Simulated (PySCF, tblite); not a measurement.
# C5H12SSeSi: geometry, infrared bands and NMR shifts

Aim: predict the infrared bands and NMR shifts of C5H12SSeSi (`C=C[C@H]([SeH])CS[SiH2]C`).

Computed with tblite 0.8.0 and PySCF 2.14.0, with density-fitted response routines of our own, on a single molecule in the gas phase. Atoms are numbered from 0 throughout.

## Step 1: Starting geometry

20 atoms, charge 0, multiplicity 1; geometry from: force field or distance geometry start.

Bonds of the start (Å): C0–C1 1.31, C1–C2 1.52, C2–Se3 1.94, C2–C4 1.52, C4–S5 1.82, S5–Si6 2.15, Si6–C7 1.89, C0–H8 1.11, C0–H9 1.09, C1–H10 1.08, C2–H11 1.08, Se3–H12 1.57, C4–H13 1.13, C4–H14 1.09, Si6–H15 1.44, Si6–H16 1.48, C7–H17 1.10, C7–H18 1.09, C7–H19 1.11.

## Step 2: Geometry optimisation with GFN2-xTB

What the job is given:

```
{"job": {"kind": "relax", "xc": "GFN2-xTB", "basis": "xTB"}, "charge": 0, "multiplicity": 1}
C     -3.301300     0.133400    -0.879600
C     -2.171000     0.290900    -0.237300
C     -1.266100    -0.867000     0.146000
Se    -2.395800    -2.192000     1.004900
C     -0.315600    -0.316900     1.194400
S      0.683800     1.060000     0.558500
Si     1.995300     0.217200    -0.926800
C      3.781700     0.251700    -0.311400
H     -3.640800    -0.877000    -1.173100
H     -3.891300     1.023200    -1.096300
H     -1.886100     1.296200     0.035600
H     -0.688800    -1.256200    -0.685100
H     -2.277200    -1.901600     2.540700
H      0.371200    -1.160600     1.486400
H     -0.888700    -0.014700     2.074600
H      1.826800     0.903400    -2.184500
H      1.652100    -1.211200    -1.096400
H      4.349700    -0.621400    -0.667000
H      4.311600     1.161900    -0.587200
H      3.745300     0.207300     0.800700
```

Run with:

```console
> OMP_NUM_THREADS=1 python probes_run.py task.json out
```

This one command runs all jobs of the session in turn.

The program printed:

```text
step      E/eV     max force
  0    -678.38091    2.322
  1    -678.57252    1.166
  2    -678.67399    0.860
  3    -678.72762    0.681
  4    -678.77195    0.656
  5    -678.81746    0.662
  6    -678.84699    0.493
  7    -678.86547    0.338
  8    -678.87611    0.254
  9    -678.88326    0.199
 10    -678.88808    0.160
 11    -678.89164    0.141
 12    -678.89498    0.153
 13    -678.89929    0.165
 14    -678.90393    0.166
 15    -678.90748    0.137
 16    -678.90981    0.119
 17    -678.91159    0.093
 18    -678.91313    0.094
 19    -678.91445    0.082
 20    -678.91554    0.090
 21    -678.91668    0.112
 22    -678.91824    0.129
 23    -678.92046    0.166
 24    -678.92299    0.152
 25    -678.92536    0.129
 26    -678.92761    0.116
 27    -678.93005    0.119
 28    -678.93320    0.174
 29    -678.93733    0.201
 30    -678.94181    0.177
 31    -678.94554    0.137
 32    -678.94834    0.115
 33    -678.95089    0.133
 34    -678.95310    0.125
 35    -678.95433    0.198
 36    -678.95688    0.135
 37    -678.95923    0.122
 38    -678.96145    0.122
 39    -678.96347    0.111
 40    -678.96509    0.073
 41    -678.96624    0.070
 42    -678.96726    0.070
 43    -678.96831    0.078
 44    -678.96945    0.095
 45    -678.97076    0.087
 46    -678.97230    0.099
 47    -678.97360    0.107
 48    -678.97488    0.069
 49    -678.97573    0.064
 50    -678.97675    0.063
 51    -678.97778    0.081
 52    -678.97939    0.084
 53    -678.98050    0.068
 54    -678.98114    0.055
 55    -678.98155    0.046
 56    -678.98204    0.046
 57    -678.98252    0.062
 58    -678.98292    0.044
 59    -678.98326    0.037
 60    -678.98373    0.045
 61    -678.98444    0.056
 62    -678.98526    0.057
 63    -678.98599    0.053
 64    -678.98660    0.047
 65    -678.98715    0.051
 66    -678.98771    0.047
 67    -678.98822    0.050
 68    -678.98874    0.063
 69    -678.98936    0.077
 70    -678.99030    0.093
 71    -678.99133    0.078
 72    -678.99249    0.089
 73    -678.99354    0.103
 74    -678.99476    0.097
 75    -678.99609    0.108
 76    -678.99806    0.090
 77    -678.99939    0.094
 78    -679.00081    0.093
 79    -679.00247    0.093
 80    -679.00445    0.115
 81    -679.00641    0.131
 82    -679.00768    0.164
 83    -679.00985    0.144
 84    -679.01190    0.109
 85    -679.01635    0.130
 86    -679.02156    0.134
 87    -679.02418    0.139
 88    -679.02603    0.110
 89    -679.02695    0.074
 90    -679.02788    0.078
 91    -679.02924    0.090
 92    -679.03042    0.081
 93    -679.03134    0.067
 94    -679.03208    0.069
 95    -679.03287    0.072
 96    -679.03402    0.081
 97    -679.03522    0.072
 98    -679.03627    0.065
 99    -679.03680    0.104
100    -679.03761    0.073
101    -679.03810    0.056
102    -679.03859    0.055
103    -679.03880    0.034
104    -679.03910    0.041
105    -679.03936    0.043
106    -679.03963    0.045
107    -679.03990    0.058
108    -679.04027    0.043
109    -679.04077    0.060
110    -679.04132    0.053
111    -679.04181    0.054
112    -679.04222    0.054
113    -679.04266    0.040
114    -679.04309    0.044
115    -679.04348    0.062
116    -679.04376    0.065
117    -679.04403    0.058
118    -679.04433    0.047
119    -679.04472    0.055
120    -679.04490    0.042
121    -679.04511    0.042
122    -679.04532    0.046
123    -679.04561    0.047
124    -679.04590    0.041
125    -679.04620    0.046
126    -679.04653    0.046
127    -679.04699    0.058
128    -679.04759    0.062
129    -679.04824    0.053
130    -679.04883    0.053
131    -679.04933    0.050
132    -679.04986    0.050
133    -679.05043    0.048
134    -679.05094    0.046
135    -679.05135    0.048
136    -679.05167    0.055
137    -679.05202    0.044
138    -679.05233    0.037
139    -679.05266    0.035
140    -679.05287    0.041
141    -679.05338    0.045
142    -679.05394    0.055
143    -679.05458    0.051
144    -679.05510    0.042
145    -679.05559    0.047
146    -679.05607    0.044
147    -679.05649    0.046
148    -679.05684    0.043
149    -679.05715    0.081
150    -679.05756    0.053
151    -679.05800    0.049
152    -679.05842    0.040
153    -679.05876    0.049
154    -679.05913    0.041
155    -679.05942    0.037
156    -679.05965    0.041
157    -679.05984    0.034
158    -679.06007    0.041
159    -679.06033    0.035
160    -679.06055    0.028
161    -679.06073    0.043
162    -679.06090    0.031
163    -679.06112    0.030
164    -679.06153    0.046
165    -679.06186    0.056
166    -679.06257    0.071
167    -679.06343    0.070
168    -679.06436    0.067
169    -679.06528    0.066
170    -679.06600    0.079
171    -679.06660    0.144
172    -679.06764    0.089
173    -679.06889    0.088
174    -679.07021    0.143
175    -679.07141    0.071
176    -679.07219    0.096
177    -679.07264    0.062
178    -679.07328    0.064
179    -679.07386    0.049
180    -679.07440    0.051
181    -679.07483    0.056
182    -679.07533    0.054
183    -679.07596    0.061
184    -679.07646    0.097
185    -679.07709    0.096
186    -679.07775    0.079
187    -679.07847    0.055
188    -679.07924    0.075
189    -679.07986    0.103
190    -679.08073    0.099
191    -679.08180    0.077
192    -679.08289    0.113
193    -679.08436    0.105
194    -679.08586    0.091
195    -679.08727    0.119
196    -679.08873    0.093
197    -679.08999    0.072
198    -679.09135    0.090
199    -679.09198    0.053
200    -679.09255    0.052
201    -679.09307    0.043
202    -679.09348    0.033
203    -679.09369    0.029
204    -679.09384    0.026
205    -679.09404    0.028
206    -679.09424    0.025
207    -679.09445    0.029
208    -679.09464    0.033
209    -679.09481    0.031
210    -679.09500    0.029
211    -679.09519    0.022
212    -679.09532    0.022
213    -679.09542    0.021
214    -679.09556    0.026
215    -679.09572    0.028
216    -679.09588    0.029
217    -679.09604    0.034
218    -679.09621    0.031
219    -679.09639    0.023
220    -679.09656    0.030
221    -679.09672    0.027
222    -679.09687    0.027
223    -679.09703    0.026
224    -679.09717    0.026
225    -679.09730    0.026
226    -679.09746    0.032
227    -679.09772    0.050
228    -679.09810    0.057
229    -679.09856    0.045
230    -679.09900    0.052
231    -679.09942    0.047
232    -679.09984    0.065
233    -679.10022    0.058
234    -679.10061    0.048
235    -679.10094    0.028
236    -679.10116    0.026
237    -679.10130    0.028
238    -679.10144    0.023
239    -679.10158    0.018
240    -679.10171    0.023
241    -679.10178    0.026
242    -679.10184    0.023
243    -679.10187    0.021
244    -679.10191    0.013
245    -679.10194    0.013
246    -679.10197    0.011
247    -679.10199    0.012
248    -679.10201    0.012
249    -679.10203    0.008
```

Relaxation path: (not every step is listed)

```tsv
step	energy from step 0 (eV)	largest force (eV/Å)
0	0.0000	2.3216
1	-0.1916	1.1663
2	-0.2931	0.8596
3	-0.3467	0.6814
4	-0.3910	0.6557
5	-0.4366	0.6620
6	-0.4661	0.4935
7	-0.4846	0.3384
8	-0.4952	0.2542
31	-0.5646	0.1369
54	-0.6002	0.0552
77	-0.6185	0.0937
100	-0.6567	0.0734
123	-0.6647	0.0475
146	-0.6752	0.0440
169	-0.6844	0.0659
192	-0.7020	0.1135
215	-0.7148	0.0284
238	-0.7205	0.0230
244	-0.7210	0.0130
245	-0.7210	0.0129
246	-0.7211	0.0114
247	-0.7211	0.0120
248	-0.7211	0.0118
249	-0.7211	0.0081
```

Close pairs (by a distance rule), those that changed most:

```tsv
bond	before (Å)	after (Å)	change (Å)
Se3–H12	1.568	1.447	-0.121
C2–Se3	1.942	2.016	+0.075
C4–H13	1.126	1.090	-0.036
C1–C2	1.519	1.484	-0.035
C0–H8	1.106	1.078	-0.028
C7–H19	1.114	1.086	-0.027
Si6–H15	1.443	1.464	+0.021
Si6–H16	1.479	1.462	-0.016
```

The next job starts from the end point, and lists it.

## Step 3: Vibrational analysis with GFN2-xTB

What the job is given:

```
{"job": {"kind": "ir", "xc": "GFN2-xTB", "basis": "xTB"}, "charge": 0, "multiplicity": 1}
C     -2.410351     0.570739    -1.238190
C     -2.171914     0.247973     0.020635
C     -1.360384    -0.922721     0.436445
Se    -2.581288    -2.366758     1.136017
C     -0.339771    -0.594922     1.503295
S      0.820710     0.699775     0.944348
Si     1.936368    -0.336994    -0.578032
C      3.522155     0.650676    -0.838438
H     -2.019684    -0.012315    -2.056467
H     -2.999691     1.431901    -1.500606
H     -2.567823     0.846358     0.831374
H     -0.884134    -1.398420    -0.426084
H     -3.209764    -1.519896     2.126689
H      0.236326    -1.475720     1.787351
H     -0.820946    -0.179939     2.389874
H      1.125549    -0.394482    -1.795120
H      2.173411    -1.685129    -0.063510
H      4.114685     0.215603    -1.636485
H      3.300125     1.679586    -1.106793
H      4.131272     0.671339     0.060659
```

The program printed:

```text
mode    cm-1     km/mol
  1      27.6      0.94
  2      36.2      0.40
  3      60.0      1.41
  4      71.5      1.07
  5     106.6      0.24
  6     132.8      2.85
  7     146.6      0.34
  8     152.7     14.21
  9     167.3      6.22
 10     222.6      1.15
 11     260.1      4.76
 12     301.3      0.92
 13     445.1      0.48
 14     455.5     47.65
 15     496.8     64.73
 16     534.4      0.98
 17     579.4      5.63
 18     649.3      4.00
 19     686.8    254.50
 20     710.9     10.84
 21     756.3      4.97
 22     771.6     72.47
 23     789.0    209.94
 24     827.1     73.32
 25     839.6     68.16
 26     845.7    169.84
 27     895.8     15.47
 28     929.7      1.97
 29    1009.6     18.22
 30    1044.2      1.17
 31    1102.6      0.56
 32    1142.5     14.30
 33    1191.1      6.89
 34    1226.2      7.69
 35    1264.9      2.69
 36    1300.7      2.73
 37    1368.8     16.76
 38    1409.8      1.21
 39    1442.4      1.41
 40    1472.4      0.54
 41    1474.4      0.71
 42    1697.3      1.62
 43    2045.9    346.74
 44    2248.6    324.73
 45    2271.3    126.45
 46    2934.6     21.26
 47    2973.1     12.04
 48    2984.2      7.50
 49    3038.7     16.75
 50    3041.5     16.36
 51    3052.3     18.08
 52    3054.5     17.46
 53    3099.8     13.46
 54    3133.9     25.49
```

Which atoms move in the most intense modes:

```tsv
cm⁻¹	km/mol	atoms
687	254.5	H15 46 %, H16 36 %
772	72.5	H16 27 %, C7 26 %, H15 24 %, Si6 12 %
789	209.9	Si6 27 %, H16 22 %, H15 21 %, C7 20 %
827	73.3	H18 37 %, H19 30 %, C7 17 %
846	169.8	H17 32 %, C7 12 %, H19 12 %
2046	346.7	H12 99 %
2249	324.7	H15 70 %, H16 26 %
2271	126.5	H16 71 %, H15 27 %
```

## Step 4: NMR shieldings: PBE0/pcSseg-1

Same as in step 3 but for these lines:

```diff
@@ -1,2 +1,2 @@
-{"job": {"kind": "ir", "xc": "GFN2-xTB", "basis": "xTB"}, "charge": 0, "multiplicity": 1}
+{"job": {"kind": "nmr", "xc": "PBE0", "basis": "pcSseg-1"}, "charge": 0, "multiplicity": 1}
 C     -2.410351     0.570739    -1.238190
```

Method: GIAO PBE0/pcSseg-1 NMR shielding, non-relativistic, gas phase.

The program printed:

```text
coarse grid: 75624 points
cycle   1  E = -3285.8343191670  dE = -3.621e-01  |g| = 7.720e-01  |ddm| = 4.107e+00
cycle   2  E = -3285.8334635223  dE =  8.556e-04  |g| = 5.747e-01  |ddm| = 9.422e-01
cycle   3  E = -3285.8894220650  dE = -5.596e-02  |g| = 1.385e-01  |ddm| = 6.337e-01
cycle   4  E = -3285.8940440143  dE = -4.622e-03  |g| = 3.994e-02  |ddm| = 1.849e-01
cycle   5  E = -3285.8944165248  dE = -3.725e-04  |g| = 1.488e-02  |ddm| = 4.855e-02
cycle   6  E = -3285.8944735818  dE = -5.706e-05  |g| = 2.761e-03  |ddm| = 1.662e-02
cycle   7  E = -3285.8944755116  dE = -1.930e-06  |g| = 1.017e-03  |ddm| = 3.842e-03
final grid: 157256 points
cycle   8  E = -3285.8945044530  dE =  3.526e-08  |g| = 1.284e-03  |ddm| = 3.285e-03
cycle   9  E = -3285.8945041203  dE =  3.326e-07  |g| = 1.735e-03  |ddm| = 2.464e-03
cycle  10  E = -3285.8945048019  dE = -6.816e-07  |g| = 1.967e-04  |ddm| = 1.545e-03
cycle  11  E = -3285.8945048122  dE = -1.025e-08  |g| = 2.397e-05  |ddm| = 1.943e-04
cycle  12  E = -3285.8945048123  dE = -1.432e-10  |g| = 6.263e-06  |ddm| = 3.317e-05
converged SCF energy = -3285.8945048123

GIAO shielding tensors (ppm)
atom      isotropic    diamagn.    paramagn.     s11        s22        s33       span
  0 C       64.117     254.173    -190.056    -47.992     80.247    160.096    208.088
  1 C       36.653     256.530    -219.877    -86.214     52.357    143.817    230.031
  2 C      133.802     244.405    -110.604    118.045    135.588    147.772     29.726
  3 Se    1536.080    2997.499   -1461.419    886.720   1510.660   2210.860   1324.140
  4 C      142.447     252.026    -109.578    119.039    141.432    166.871     47.832
  5 S      637.230    1060.820    -423.590    482.456    560.521    868.714    386.258
  6 Si     374.173     882.038    -507.866    333.709    369.655    419.154     85.446
  7 C      193.296     252.843     -59.547    188.671    192.192    199.024     10.353
  8 H       26.121      32.036      -5.915     21.582     25.907     30.874      9.292
  9 H       26.258      29.095      -2.837     22.857     25.346     30.572      7.715
 10 H       25.907      32.809      -6.901     22.359     26.188     29.176      6.817
 11 H       28.795      32.121      -3.326     23.791     28.526     34.069     10.278
 12 H       29.469      30.516      -1.048     21.423     27.226     39.757     18.334
 13 H       28.404      32.572      -4.168     21.651     30.797     32.765     11.114
 14 H       29.111      33.605      -4.494     22.388     30.534     34.413     12.025
 15 H       26.748      31.987      -5.239     21.723     27.347     31.175      9.452
 16 H       27.008      31.203      -4.195     23.188     26.403     31.434      8.246
 17 H       31.450      27.718       3.731     26.422     27.931     39.996     13.573
 18 H       31.321      30.952       0.369     26.165     29.671     38.127     11.962
 19 H       31.219      29.215       2.004     26.194     29.137     38.327     12.133
```

Run time: 1.7 min. Hardware: 1 thread of Arm Neoverse N1, shared host; peak memory 1 GiB.

The references, computed at this level on geometries of the same kind, shield at (ppm): ¹H TMS 31.72, ¹³C TMS 186.9, ²⁹Si TMS 349.2, ⁷⁷Se Me2Se 1758, ³³S CS2 504. Their shielding less the atom's gives the shift. The references are single molecules in the gas phase. Atoms listed in one row are averaged.

```tsv
atoms	environment	σ (ppm)	δ (ppm)
C1	alkene CH	36.7	150.3
C0	terminal =CH2 carbon	64.1	122.8
C2	allylic sp3 CH bonded to Se	133.8	53.1
C4	sp3 CH2 bonded to S	142.4	44.5
C7	methyl carbon bonded to Si	193.3	-6.4
H10	hydrogen on an alkene CH	25.91	5.81
H8	hydrogen on a terminal =CH2 carbon	26.12	5.60
H9	hydrogen on a terminal =CH2 carbon	26.26	5.46
H15	hydrogen on a silicon bonded to C, S	26.75	4.97
H16	hydrogen on a silicon bonded to C, S	27.01	4.71
H13	hydrogen on an sp3 CH2 bonded to S	28.40	3.31
H11	hydrogen on an allylic sp3 CH bonded to Se	28.80	2.92
H14	hydrogen on an sp3 CH2 bonded to S	29.11	2.61
H12	hydrogen on a selenium bonded to C	29.47	2.25
H17, H18, H19	hydrogen on a methyl carbon bonded to Si	31.33	0.39
Se3	selenium bonded to C, H	1536	222
S5	sulfur bonded to C, Si	637	-133
Si6	silicon bonded to C, S, 2 H	374.2	-25.0
```

The run also stored atomic charges by several schemes (e):

```tsv
atoms	Mulliken	IAO	Hirshfeld	ESP fit
C0	-0.12	-0.31	-0.10	-0.40
C1	-0.10	-0.13	-0.05	-0.31
C2	-0.40	-0.19	-0.03	-0.12
Se3	-0.09	-0.02	-0.01	-0.21
C4	-0.23	-0.33	-0.08	-0.47
S5	-0.27	-0.20	-0.10	-0.26
Si6	0.58	0.70	0.32	0.65
C7	-0.63	-0.71	-0.21	-0.67
```

Mayer bond orders: C0–C1 1.97, C1–C2 0.96, C2–Se3 1.00, C2–C4 0.96, C4–S5 1.00, S5–Si6 0.94, Si6–C7 0.98.

## Step 5: Summary of results

| quantity | value |
| --- | --- |
| strongest single infrared mode (GFN2-xTB) | 2046 cm⁻¹, 347 km/mol |
| zero-point energy (GFN2-xTB) | 92.8 kcal/mol |
| ¹³C shifts against TMS (PBE0/pcSseg-1) | 150.3, 122.8, 53.1, 44.5, -6.4 ppm |
| ¹H shifts against TMS (PBE0/pcSseg-1, means over atoms taken as alike) | 5.81, 5.60, 5.46, 4.97, 4.71, 3.31, 2.92, 2.61, 2.25, 0.39 ppm |
| ⁷⁷Se shifts against Me2Se (PBE0/pcSseg-1) | 222 ppm |
| ³³S shifts against CS2 (PBE0/pcSseg-1) | -133 ppm |
| ²⁹Si shifts against TMS (PBE0/pcSseg-1) | -25.0 ppm |

**Reading.** Over 249 steps the energy fell by 0.721 eV; of the close pairs, Se3–H12 changed most, 1.568 to 1.447 Å. No mode is imaginary among the 54: a minimum at this level. The strongest single mode, at 2046 cm⁻¹, moves mainly H12. GFN2-xTB is a fitted tight-binding method: band positions and strengths are rough. Its intensities can rank the bands wrongly. C1 (alkene CH) lies farthest downfield among carbon, at 150.3 ppm; as expected for a trigonal carbon in a double bond. The most deshielded hydrogen is H10 (hydrogen on an alkene CH), at 5.81 ppm: olefinic region. At PBE0/pcSseg-1: The widest tensor belongs to Se3: span 1324 ppm, with a paramagnetic part of -1461 ppm. Spin-orbit coupling is left out, which matters for shieldings and couplings at and beside the heavy atoms.
